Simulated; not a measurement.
# Si6F: the cost of one run

Method: DFT LDA, scalar-relativistic, plane waves, PAW.

## 1. The starting structure

The structure is trigonal, space group P3m1 (No. 156). The conventional cell has a = 3.831 Å, b = 3.831 Å, c = 28.811 Å, α = 90.00°, β = 90.00°, γ = 120.00°. Si (site symmetry 3m) is surrounded by 3 Si at 2.35 Å. Si (site symmetry 3m) has 4 Si at 2.35 to 2.37 Å as nearest neighbours. Si (site symmetry 3m) has 1 F at 1.68 Å as nearest neighbours. F (site symmetry 3m) has 1 Si at 1.68 Å as nearest neighbours.

As a file:

```
Si F
1.0
     3.83132    0.00000    0.00000
    -1.91566    3.31802    0.00000
     0.00000    0.00000   28.81065
Si F
6 1
Cartesian
  1.9157 1.1060 10.0000
  0.0000 2.2120 10.7980
  0.0000 2.2120 13.1663
  1.9157 1.1060 13.9643
  1.9157 1.1060 16.3326
  0.0000 2.2120 17.1307
  0.0000 2.2120 18.8107
```

Slab cut from the bulk at the bulk's listed lattice constants, lower half held.

## 2. Relaxing the atoms

Contents of input.yaml:

```yaml
crystal:
  lattice:
    - [3.83131746, 0.0, 0.0]
    - [-1.91565873, 3.31801825, 0.0]
    - [0.0, 0.0, 28.8106528176]
  atoms:
    - { symbol: Si, position: [0.66666667, 0.33333334, 0.3470938359] }
    - { symbol: Si, position: [0.33333333, 0.66666666, 0.3747929882] }
    - { symbol: Si, position: [0.33333333, 0.66666666, 0.4569945373] }
    - { symbol: Si, position: [0.66666667, 0.33333334, 0.4846936983] }
    - { symbol: Si, position: [0.66666667, 0.33333334, 0.5668952474] }
    - { symbol: Si, position: [0.33333333, 0.66666666, 0.5945943997] }
    - { symbol: F, position: [0.33333333, 0.66666666, 0.6529061641], spin: 1.0 }
basis:
  ecutwfc: 420
  fft_grid_basis: typed
kpoints:
  mp_grid: { grid: [9, 9, 1] }
hamiltonian:
  xc: lda
scf:
  occupations: { method: gaussian, width: 0.1 }
output:
  forces: true
  eigenvalues: true
  populations: true
efield:
  axis: 3
  dipole_correction: true
  ramp_width: 0.04
magnetization:
  spin_polarized: true
relax:
  adjacent_minimum: "off"
  f_tol: 0.04
  max_steps: 40
  constraints: [{ sites: [0, 1, 2] }]
```

Run with:

```
$ dft run input.yaml --threads 1 --pin off --max-ram 2211MiB --backend cpu --events-out ev --progress --plain --runs-dir out
```

**Question.** How long does this run take on 1 thread of Arm Neoverse V1, shared host, and how much memory does it need?

About 3 min, with a peak of 0.55 GiB.
